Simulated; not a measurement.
# Sr2Mg: the cost of one run

Computed with an electronic-structure code (DFT PBE, scalar-relativistic, plane waves, PAW, unless a step's input says otherwise).

## 1. The structure to begin with

The structure is orthorhombic, space group Immm (No. 71). The conventional cell has a = 4.031 Å, b = 4.266 Å, c = 14.834 Å, α = 90.00°, β = 90.00°, γ = 90.00°. Sr (site symmetry mm2) is surrounded by 4 Mg at 3.62 Å and 2 Sr at 4.03 Å. Around Mg (site symmetry mmm) lie 8 Sr at 3.62 Å and 2 Mg at 4.03 Å.

Structure file:

```cif
data_structure
_symmetry_space_group_name_H-M 'P 1'
_symmetry_Int_Tables_number 1
_cell_length_a 7.9764
_cell_length_b 7.9764
_cell_length_c 7.9764
_cell_angle_alpha 150.729
_cell_angle_beta 148.979
_cell_angle_gamma 43.172
_cell_volume 127.53
loop_
_atom_site_label
_atom_site_type_symbol
_atom_site_fract_x
_atom_site_fract_y
_atom_site_fract_z
_atom_site_occupancy
Sr1 Sr 0.85661 0.85661 0.00000 1
Sr2 Sr 0.14339 0.14339 0.00000 1
Mg1 Mg 0.50000 0.50000 0.00000 1
```

The structure comes from the Materials Project (structure only).

## 2. A change within the space group

The change: strain xx, yy, zz, yz, xz, xy = -0.5, -0.4, +1.1, +0.0, +0.0, +0.0 %; atoms moved by 0.10 Å root mean square, at most 0.12 Å.

File input.yaml:

```yaml
crystal:
  lattice:
    - [-2.0052620514, 2.1247859577, 7.4953410981]
    - [2.0052620514, -2.1247859577, 7.4953410981]
    - [2.0052620514, 2.1247859577, -7.4953410981]
  atoms:
    - { symbol: Sr, position: [0.8483576017, 0.8483576017, 0.0] }
    - { symbol: Sr, position: [0.1516423983, 0.1516423983, 0.0] }
    - { symbol: Mg, position: [0.5, 0.5, 0.0] }
basis:
  ecutwfc: 420
kpoints:
  mp_grid: { grid: [14, 14, 14] }
hamiltonian:
  xc: pbe
scf:
  occupations: { method: gaussian, width: 0.1 }
output:
  forces: true
  stress: true
  eigenvalues: true
  populations: true
```

Started as:

```bash
$ dft run input.yaml --threads 1 --pin off --max-ram 1331MiB --backend cpu --events-out ev --progress --plain --runs-dir out
```

What time and memory should one allow on 1 thread of an x86-64 CPU, shared host?

About 32 s, with a peak of 0.96 GiB.
